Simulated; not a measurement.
# Mg2CdSe4 (element-swapped structure): how the settings move a single-point run, part 2 of 2

Question: which choices in the input matter for Mg2CdSe4 (element-swapped structure)?

Reference level DFT PBE, plane waves, PAW, scalar-relativistic, no spin polarisation. The steps go on from the part before.

### Step 4. Changing settings: occupations.method gaussian, occupations.width 0.05, ecutrho_ratio 6

Contents of input.yaml:

```yaml
crystal:
  lattice:
    - [0.0, 5.76672, 0.0]
    - [5.76672, 0.0, 0.0]
    - [2.88336, 2.88336, -5.358323]
  atoms:
    - { symbol: Se, position: [0.405, 0.405, 0.73] }
    - { symbol: Se, position: [0.595, 0.135, 0.27] }
    - { symbol: Se, position: [0.865, 0.865, 0.73] }
    - { symbol: Se, position: [0.135, 0.595, 0.27] }
    - { symbol: Mg, position: [0.75, 0.25, 0.5] }
    - { symbol: Mg, position: [0.5, 0.5, 0.0] }
    - { symbol: Cd, position: [0.0, 0.0, 0.0] }
  symmetry: { tolerance: 0.0003 }
kpoints:
  mp_grid: { grid: [4, 4, 4], shift: [0, 0, 0] }
magnetization:
  spin_polarized: false
scf:
  occupations: { method: gaussian, width: 0.05 }
hamiltonian:
  pseudopotentials: { kind: paw }
  xc: pbe
basis:
  ecutwfc: 420
  ecutrho_ratio: 6
output:
  forces: true
  stress: true
  eigenvalues: true
```

On the command line:

```
dft run input.yaml --threads 1 --pin off --max-ram 2560MiB --backend cpu --events-out ev --progress --plain --runs-dir out
```

What it wrote, shortened:

```text
Warning: RAYON_NUM_THREADS=1 ignored (pool sized by the plan → 1); use --threads N
[...]
Pseudopotentials: kind: paw
Pseudopotential: Se, paw, valence charge 16, recommended cutoff 420 eV (normal), Se.paw
Pseudopotential: Mg, paw, valence charge 10, recommended cutoff 420 eV (normal), Mg.paw
Pseudopotential: Cd, paw, valence charge 20, recommended cutoff 420 eV (normal), Cd.paw
Functional definition: PBE
[...]
Crystal: 7 atoms, lattice volume = 178.191 Å³
Basis set: ecut = 420 eV, 3529 PW (Γ), exchange–correlation on 96×96×120 points (8 copies of the dense FFT grid, shifted against one another)
Bands: 63, of which v1, the nominal top of the filled ones, is band 52 counted from 1 (51 counted from 0)
Symmetry: 4 space group operations
Space group: I-4 (ITA 82), of the structure as read, at distance tolerance 1.7e-3 Å
k-points: 14 of 64 (time reversal used)
[...]
SCF iter   7: F=-33981.118470 eV  HF=-33981.118470 eV  |F-HF|=6.69e-9  |Δ(HF+E_count)|=   3.87e-8  Δρ=3.02e-6  dr2=1.98e-8  ethr=9.62e-11  ⟨swp⟩=9.4  Hψ=3716  notcnv=0
[...]
SCF converged after 7 iterations
Free energy (F): -33981.118470 eV
[...]
E sigma→0 (E₀):  -33981.110765 eV
Entropy (-TS):   -0.015410 eV (-2.201 meV/atom)
Fermi energy:    5.832219 eV
[...]
--- Forces (eV/Å), atoms counted from 1 ---
  atom   1  Se     0.00777240    -1.72576743     0.30310678
  atom   2  Se    -1.72576743    -0.00777240    -0.30310678
  atom   3  Se    -0.00777240     1.72576743     0.30310678
  atom   4  Se     1.72576743     0.00777240    -0.30310678
  atom   5  Mg    -0.00000000    -0.00000000     0.00000000
  atom   6  Mg    -0.00000000     0.00000000     0.00000000
  atom   7  Cd    -0.00000000    -0.00000000     0.00000000
[...]
--- Stress (GPa, compression-positive) ---
        8.815282       0.000000      -0.000000
       -0.000000       8.815282      -0.000000
       -0.000000      -0.000000       8.710783
  P = ⅓ Tr σ = 8.7804 GPa (87.804 kbar)
--- Band table (eV; the first three rows and the last of 14) ---
[...]
```

It took 9.2 s on 1 thread of an Arm CPU, shared host; peak memory 0.49 GiB.

Changing the smearing and numerical grids moves the energy by +2.5 meV/atom (σ→0 values), and the largest force goes from 1.73 to 1.75 eV/Å.

### Step 5. Changing settings: occupations.method cold, occupations.width 0.005, ecutwfc 250 eV

Contents of input.yaml:

```yaml
crystal:
  lattice:
    - [0.0, 5.76672, 0.0]
    - [5.76672, 0.0, 0.0]
    - [2.88336, 2.88336, -5.358323]
  atoms:
    - { symbol: Se, position: [0.405, 0.405, 0.73] }
    - { symbol: Se, position: [0.595, 0.135, 0.27] }
    - { symbol: Se, position: [0.865, 0.865, 0.73] }
    - { symbol: Se, position: [0.135, 0.595, 0.27] }
    - { symbol: Mg, position: [0.75, 0.25, 0.5] }
    - { symbol: Mg, position: [0.5, 0.5, 0.0] }
    - { symbol: Cd, position: [0.0, 0.0, 0.0] }
  symmetry: { tolerance: 0.0003 }
kpoints:
  mp_grid: { grid: [4, 4, 4], shift: [0, 0, 0] }
magnetization:
  spin_polarized: false
scf:
  occupations: { method: cold, width: 0.005 }
hamiltonian:
  pseudopotentials: { kind: paw }
  xc: pbe
basis:
  ecutwfc: "250 eV"
output:
  forces: true
  stress: true
  eigenvalues: true
```

On the command line:

```
dft run input.yaml --threads 1 --pin off --max-ram 2560MiB --backend cpu --events-out ev --progress --plain --runs-dir out
```

What it wrote, shortened:

```text
Warning: basis.ecutwfc = 250 eV is below the records' recommended 420 eV, and the density's cutoff is lower with it unless basis.ecutrho_ratio is high enough to keep the records' density cutoff: compare with a run at a higher cutoff
Warning: RAYON_NUM_THREADS=1 ignored (pool sized by the plan → 1); use --threads N
[...]
[... 5 set-up lines as earlier in the session ...]
[...]
Crystal: 7 atoms, lattice volume = 178.191 Å³
Basis set: ecut = 250 eV, 1637 PW (Γ), exchange–correlation on 60×60×72 points (8 copies of the dense FFT grid, shifted against one another)
Bands: 63, of which v1, the nominal top of the filled ones, is band 52 counted from 1 (51 counted from 0)
[... 1 set-up line as earlier in the session ...]
[...]
SCF converged after 12 iterations
Stability not checked: this state was not tested for a lower state beside it, because cold or Methfessel-Paxton smearing, or corrected tetrahedra, fill the levels in a way that the test cannot read (fill_not_monotonic; see scf.lower_state_search)
Free energy (F): -33977.555763 eV
[...]
E sigma→0 (E₀):  -33977.555647 eV
Entropy (-TS):   -0.000349 eV (-0.050 meV/atom)
Fermi energy:    5.815613 eV
[...]
--- Forces (eV/Å), atoms counted from 1 ---
  atom   1  Se    -0.00388435    -1.72052245     0.30703068
  atom   2  Se    -1.72052245     0.00388435    -0.30703068
  atom   3  Se     0.00388435     1.72052245     0.30703068
  atom   4  Se     1.72052245    -0.00388435    -0.30703068
  atom   5  Mg    -0.00000000    -0.00000000     0.00000000
  atom   6  Mg    -0.00000000     0.00000000     0.00000000
  atom   7  Cd    -0.00000000    -0.00000000     0.00000000
[...]
--- Stress (GPa, compression-positive) ---
        8.758791      -0.000000      -0.000000
        0.000000       8.758791      -0.000000
       -0.000000      -0.000000       8.746626
  P = ⅓ Tr σ = 8.7547 GPa (87.547 kbar)
--- Band table (eV; the first three rows and the last of 14) ---
[...]
```

Run time: 7.8 s. Hardware: 1 thread of an Arm CPU, shared host; peak memory 0.34 GiB.

Changing the smearing and cutoff moves the energy by +510.4 meV/atom (σ→0 values). More than one kind of setting changed, and this run alone doesn't tell their shares apart. The log warns that the cutoff is under what these potentials recommend, so the shift holds truncation error. These settings are too coarse to quote as the system's properties.

### Step 6. Changed: occupations.width 0.025, preconditioner local_kerker, dispersion d3bj

Contents of input.yaml:

```yaml
crystal:
  lattice:
    - [0.0, 5.76672, 0.0]
    - [5.76672, 0.0, 0.0]
    - [2.88336, 2.88336, -5.358323]
  atoms:
    - { symbol: Se, position: [0.405, 0.405, 0.73] }
    - { symbol: Se, position: [0.595, 0.135, 0.27] }
    - { symbol: Se, position: [0.865, 0.865, 0.73] }
    - { symbol: Se, position: [0.135, 0.595, 0.27] }
    - { symbol: Mg, position: [0.75, 0.25, 0.5] }
    - { symbol: Mg, position: [0.5, 0.5, 0.0] }
    - { symbol: Cd, position: [0.0, 0.0, 0.0] }
  symmetry: { tolerance: 0.0003 }
kpoints:
  mp_grid: { grid: [4, 4, 4], shift: [0, 0, 0] }
magnetization:
  spin_polarized: false
scf:
  occupations: { method: fermi_dirac, width: 0.025 }
  mixing: { preconditioner: local_kerker }
hamiltonian:
  pseudopotentials: { kind: paw }
  xc: pbe
  dispersion: d3bj
basis:
  ecutwfc: 420
output:
  forces: true
  stress: true
  eigenvalues: true
```

On the command line:

```
dft run input.yaml --threads 1 --pin off --max-ram 2560MiB --backend cpu --events-out ev --progress --plain --runs-dir out
```

What it wrote, shortened:

```text
Warning: RAYON_NUM_THREADS=1 ignored (pool sized by the plan → 1); use --threads N
[...]
[... 5 set-up lines as earlier in the session ...]
[...]
Crystal: 7 atoms, lattice volume = 178.191 Å³
Basis set: ecut = 420 eV, 3529 PW (Γ), exchange–correlation on 80×80×96 points (8 copies of the dense FFT grid, shifted against one another)
Bands: 63, of which v1, the nominal top of the filled ones, is band 52 counted from 1 (51 counted from 0)
[... 2 set-up lines as earlier in the session ...]
k-points: 14 of 64 (time reversal used)
[...]
SCF iter   6: F=-33983.338568 eV  HF=-33983.338569 eV  |F-HF|=2.36e-8  |Δ(HF+E_count)|=   7.28e-8  Δρ=3.70e-6  dr2=2.63e-8  ethr=9.62e-11  ⟨swp⟩=9.2  Hψ=3920  notcnv=0
[...]
SCF converged after 6 iterations
Free energy (F): -33983.338568 eV
[...]
E sigma→0 (E₀):  -33983.327663 eV
Entropy (-TS):   -0.021811 eV (-3.116 meV/atom)
Fermi energy:    5.830610 eV
[...]
--- Forces (eV/Å), atoms counted from 1 ---
  atom   1  Se     0.01607761    -1.73624469     0.30559744
  atom   2  Se    -1.73624469    -0.01607761    -0.30559744
  atom   3  Se    -0.01607761     1.73624469     0.30559744
  atom   4  Se     1.73624469     0.01607761    -0.30559744
  atom   5  Mg    -0.00000000    -0.00000000     0.00000000
  atom   6  Mg    -0.00000000     0.00000000     0.00000000
  atom   7  Cd    -0.00000000    -0.00000000     0.00000000
[...]
--- Stress (GPa, compression-positive) ---
        6.619475       0.000001      -0.000000
       -0.000001       6.619475      -0.000000
       -0.000000      -0.000000       6.525918
  P = ⅓ Tr σ = 6.5883 GPa (65.883 kbar)
--- Band table (eV; the first three rows and the last of 14) ---
[...]
```

Wall time 8.4 s (1 thread of an Arm CPU, shared host); peak memory 0.43 GiB.

The energy moves by -314.2 meV/atom, nearly all of it the dispersion term itself (-316.6 meV/atom); that offset belongs to the model and is no gain or loss of stability; the pressure goes from 8.9 to 6.6 GPa and the largest force goes from 1.73 to 1.76 eV/Å.

### Step 7. Comparison

This closing draws on all 2 parts.

```tsv
run	ending	energy change	pressure (GPa)	gap (eV)	force (eV/Å)	cycles	time
reference	converged	0	8.9	0.00	1.73	6	8.6 s
1: scf.algorithm density_mixing, eigensolver.kind davidson, xc rpbe, basis.precision f64	converged	not comparable	10.9	0.00	1.77	7	20 s
2: occupations.method gaussian, occupations.width 0.05, ecutrho_ratio 6	converged	+2.5 meV/atom (σ→0)	8.8	0.00	1.75	7	9.2 s
3: occupations.method cold, occupations.width 0.005, ecutwfc 250 eV	converged	+510.4 meV/atom (σ→0)	8.8	0.00	1.75	12	7.8 s
4: occupations.width 0.025, preconditioner local_kerker, dispersion d3bj	converged	-314.2 meV/atom (σ→0) (offset of the dispersion model)	6.6	0.00	1.76	6	8.4 s
```

Residual by cycle in the longest SCF loop of each run; runs are numbered as in the table. The quantity is the density residual dr2, in eV.

```tsv
cycle	reference	run 1	run 2	run 3	run 4
1	0.00371	0.0129	0.00679	0.127	0.00662
2	6.2e-4	0.00278	9.8e-4	0.137	0.002
3	4.8e-5	4.0e-4	1.9e-4	0.0066	4.5e-5
4	4.0e-6	4.2e-5	3.9e-5	0.00399	4.6e-6
5	2.9e-7	2.4e-6	1.3e-6	0.0026	3.1e-7
6	2.9e-8	1.2e-7	2.6e-7	3.6e-4	2.6e-8
7	-	7.9e-9	2.0e-8	2.2e-5	-
8	-	-	-	5.6e-6	-
9	-	-	-	2.2e-6	-
10	-	-	-	1.3e-6	-
11	-	-	-	4.0e-7	-
12	-	-	-	4.0e-8	-
```

**Reading.** Of the converged runs whose energies compare with the reference's, «occupations.method cold, occupations.width 0.005, ecutwfc 250 eV» moves the energy most (+510.4 meV/atom). Run 3 ran under the cutoff that the potentials recommend, as the log warns, so basis error is mixed into its values. Of the variants the dearest is «scf.algorithm density_mixing, eigensolver.kind davidson, xc rpbe, basis.precision f64» (20 s), the cheapest «occupations.method cold, occupations.width 0.005, ecutwfc 250 eV» (7.8 s), on a shared host.

The reference is no final answer either: its mesh is coarse for a cell with so small a gap or none; the cell is far from equilibrium (9 GPa, forces up to 1.7 eV/Å), so its values aren't those of the relaxed material; the structure is made up and not relaxed.
